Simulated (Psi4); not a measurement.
**CHClInNO (SMILES O=C=[N][InH][Cl]): MP2/def2-SVP (core potential)**

Aim: the energy change on altering one bond length of CHClInNO at MP2/def2-SVP (core potential), from 2 runs. 

The results are computed with Psi4 1.11.

2 further runs of the same task are left out: 2 set aside as unsound or not needed. Runs told in other sessions of the task aren't counted.

## 1. The structure to begin with

CHClInNO: 6 atoms, total charge 0, spin state singlet. SMILES: `O=C=[N][InH][Cl]`. The coordinates come from a PBE0-D4/def2-TZVP relaxation. This is one conformer, not always the lowest.

Bond lengths: O1–C2 1.166 Å, C2–N3 1.205 Å, N3–In4 2.019 Å, In4–Cl5 2.315 Å, In4–H6 1.687 Å. Angles: O1–C2–N3 176.3°, C2–N3–In4 136.4°, N3–In4–Cl5 111.3°, N3–In4–H6 123.4°, Cl5–In4–H6 125.3°.

## 2. The energy at MP2/def2-SVP (core potential)

File chclinno.inp:

```
memory 2.2 GB

molecule geom {
  0 1
  O      1.628000    -2.320400     0.058100
  C      0.896600    -1.470900     0.379300
  N      0.136700    -0.626900     0.782100
  In    -0.744200     1.027900     0.031300
  Cl    -0.127000     1.382000    -2.172000
  H     -1.790100     2.008300     0.921200
  symmetry c1
  no_reorient
  no_com
}

set {
  puream          true
  e_convergence   1e-09
  d_convergence   1e-08
  scf_type        pk
  num_frozen_docc 12
  mp2_type        conv
}

energy("mp2/def2-SVP")
```

Run with:

```bash
$ psi4 -i chclinno.inp -o chclinno.out -n 1
```

chclinno.out:

```text
[...]
    !!!  WARNING: ECP capability is in beta. Please check occupations closely.  !!!
[...]
  Running in c1 symmetry.
[...]
  Nuclear repulsion =  275.012338807376466
[...]
  Multiplicity = 1
[...]
  Nalpha       = 30
  Nbeta        = 30
[...]
    Number of basis functions: 91
[...]
   @RHF iter   1:  -816.14950515654766   -1.83366e+00   5.94852e-03 ADIIS/DIIS
[...]
   @RHF iter  13:  -816.27186778396810   -2.72848e-12   4.68347e-09 DIIS
[...]
    Orbital Energies [Eh]
    ---------------------
    Doubly Occupied:
       1A   -104.778733     2A    -20.592344     3A    -15.572599
       4A    -11.397002     5A    -10.541041     6A     -8.015442
       7A     -8.013263     8A     -8.013085     9A     -5.447022
      10A     -3.708224    11A     -3.702415    12A     -3.700039
      13A     -1.437472    14A     -1.222988    15A     -1.118077
      16A     -1.092408    17A     -1.091647    18A     -1.091115
      19A     -1.088864    20A     -1.034645    21A     -0.725087
      22A     -0.678740    23A     -0.636602    24A     -0.633487
      25A     -0.542407    26A     -0.487439    27A     -0.462258
      28A     -0.451657    29A     -0.435355    30A     -0.432587
[...]
  @RHF Final Energy:  -816.27186778396810
   => Energetics <=
    Nuclear Repulsion Energy =            275.0123388073764659
    One-Electron Energy =               -1746.2803293672957352
    Two-Electron Energy =                 654.9961227759512212
    Total Energy =                       -816.2718677839681050
[...]
 Multipole Moments:
 ------------------------------------------------------------------------------------
     Multipole            Electronic (a.u.)      Nuclear  (a.u.)        Total (a.u.)
 ------------------------------------------------------------------------------------
 L = 1.  Multiply by 2.5417464519 to convert [e a0] to [Debye]
 Dipole X            :         -0.5732604           -0.4096926           -0.9829530
 Dipole Y            :        -27.9089489           28.9341636            1.0252147
 Dipole Z            :         51.9080097          -51.2686477            0.6393620
 Magnitude           :                                                    1.5575768
[...]
	SCS-MP2 Total Energy (a.u.)        :  -816.91516967935524
	SOS-MP2 Total Energy (a.u.)        :  -816.85384044141563
	SCSN-MP2 Total Energy (a.u.)       :  -816.59568616028912
[...]
	SOS-PI-MP2 Total Energy (a.u.)     :  -816.95083588432351
[...]
	MP2 Total Energy (a.u.)            :  -816.94083271232648
[...]
```

It took 4.2 s on 1 thread of Intel Xeon 6975P-C (Granite Rapids), shared host; peak memory 0.48 GiB.

## 3. The distorted shape

File chclinno.xyz:

```xyz
6
CHClInNO
O      1.941769    -2.614519    -0.208869
C      1.210369    -1.765019     0.112331
N      0.450469    -0.921019     0.515131
In    -0.430431     0.733781    -0.235669
Cl     0.186769     1.087881    -2.438969
H     -1.790100     2.008300     0.921200
```

File job.py:

```python
import psi4

psi4.set_memory('2200 MB')
psi4.set_num_threads(1)
psi4.core.set_output_file('output.dat', False)

with open('chclinno.xyz') as f:
    atoms = ''.join(f.readlines()[2:])
geom = psi4.geometry('0 1\n' + atoms + 'symmetry c1\nno_reorient\nno_com')

options = {'reference': 'rhf', 'puream': True, 'e_convergence': 1e-09, 'd_convergence': 1e-08, 'scf_type': 'pk', 'num_frozen_docc': 12, 'mp2_type': 'conv'}
psi4.set_options(options)

e = psi4.energy('mp2/def2-SVP')
print('E =', round(e, 9))
```

Run with:

```bash
$ python job.py
```

output.dat:

```text
[...]
    !!!  WARNING: ECP capability is in beta. Please check occupations closely.  !!!
[...]
  Running in c1 symmetry.
[...]
  Nuclear repulsion =  272.955560766266672
[...]
  Multiplicity = 1
[...]
  Nalpha       = 30
  Nbeta        = 30
[...]
    Number of basis functions: 91
[...]
   @RHF iter   1:  -816.10909835418829   -1.89157e+00   5.94743e-03 DIIS/ADIIS
[...]
   @RHF iter  13:  -816.23517817685297   -2.95586e-12   5.24654e-09 DIIS
[...]
    Orbital Energies [Eh]
    ---------------------
    Doubly Occupied:
       1A   -104.788924     2A    -20.597801     3A    -15.579973
       4A    -11.403430     5A    -10.551055     6A     -8.025463
       7A     -8.023178     8A     -8.023014     9A     -5.460262
      10A     -3.722097    11A     -3.716305    12A     -3.712981
      13A     -1.442656    14A     -1.229795    15A     -1.129871
      16A     -1.105793    17A     -1.104251    18A     -1.101898
      19A     -1.098001    20A     -1.044557    21A     -0.729720
      22A     -0.681437    23A     -0.641912    24A     -0.638331
      25A     -0.532407    26A     -0.475246    27A     -0.470305
      28A     -0.441633    29A     -0.439045    30A     -0.423312
[...]
  @RHF Final Energy:  -816.23517817685297
   => Energetics <=
    Nuclear Repulsion Energy =            272.9555607662666716
    One-Electron Energy =               -1741.7121660209243146
    Two-Electron Energy =                 652.5214270778046739
    Total Energy =                       -816.2351781768529690
[...]
 Multipole Moments:
 ------------------------------------------------------------------------------------
     Multipole            Electronic (a.u.)      Nuclear  (a.u.)        Total (a.u.)
 ------------------------------------------------------------------------------------
 L = 1.  Multiply by 2.5417464519 to convert [e a0] to [Debye]
 Dipole X            :        -35.3304177           34.5736185           -0.7567992
 Dipole Y            :          4.6812577           -3.8582935            0.8229642
 Dipole Z            :         81.4639257          -81.0340471            0.4298786
 Magnitude           :                                                    1.1978359
[...]
	SCS-MP2 Total Energy (a.u.)        :  -816.88047011267190
	SOS-MP2 Total Energy (a.u.)        :  -816.81928669372383
	SCSN-MP2 Total Energy (a.u.)       :  -816.55822662889909
[...]
	SOS-PI-MP2 Total Energy (a.u.)     :  -816.91663811320223
[...]
	MP2 Total Energy (a.u.)            :  -816.90548553108965
[...]
```

On the terminal:

```text
E = -816.905485531
```

Wall time 3.9 s (1 thread of Intel Xeon 6975P-C (Granite Rapids), shared host); peak memory 0.48 GiB.

## 4. Summary of results

Level: MP2/def2-SVP (core potential), 12 core orbitals frozen.

| quantity | value |
| --- | --- |
| first shape: total energy | -816.94083 Eh |
| first shape: HOMO energy (Hartree–Fock orbitals) | -11.77 eV |
| first shape: LUMO energy (Hartree–Fock orbitals) | 0.63 eV |
| first shape: HOMO–LUMO gap (Hartree–Fock orbitals) | 12.40 eV |
| first shape: correlation energy (12 core orbitals frozen) | -669.0 mEh |
| distorted shape: total energy | -816.90549 Eh |
| distorted shape: HOMO energy (Hartree–Fock orbitals) | -11.52 eV |
| distorted shape: LUMO energy (Hartree–Fock orbitals) | 0.54 eV |
| distorted shape: HOMO–LUMO gap (Hartree–Fock orbitals) | 12.06 eV |
| distorted shape: correlation energy (12 core orbitals frozen) | -670.3 mEh |
| energy change with the In4–H6 bond stretched from 1.687 to 2.194 Å | 0.962 eV |

In words: With the In4–H6 bond stretched from 1.687 to 2.194 Å the energy rises by 0.96 eV (92.8 kJ/mol). The first shape isn't relaxed at this level, so the change isn't measured from a minimum.
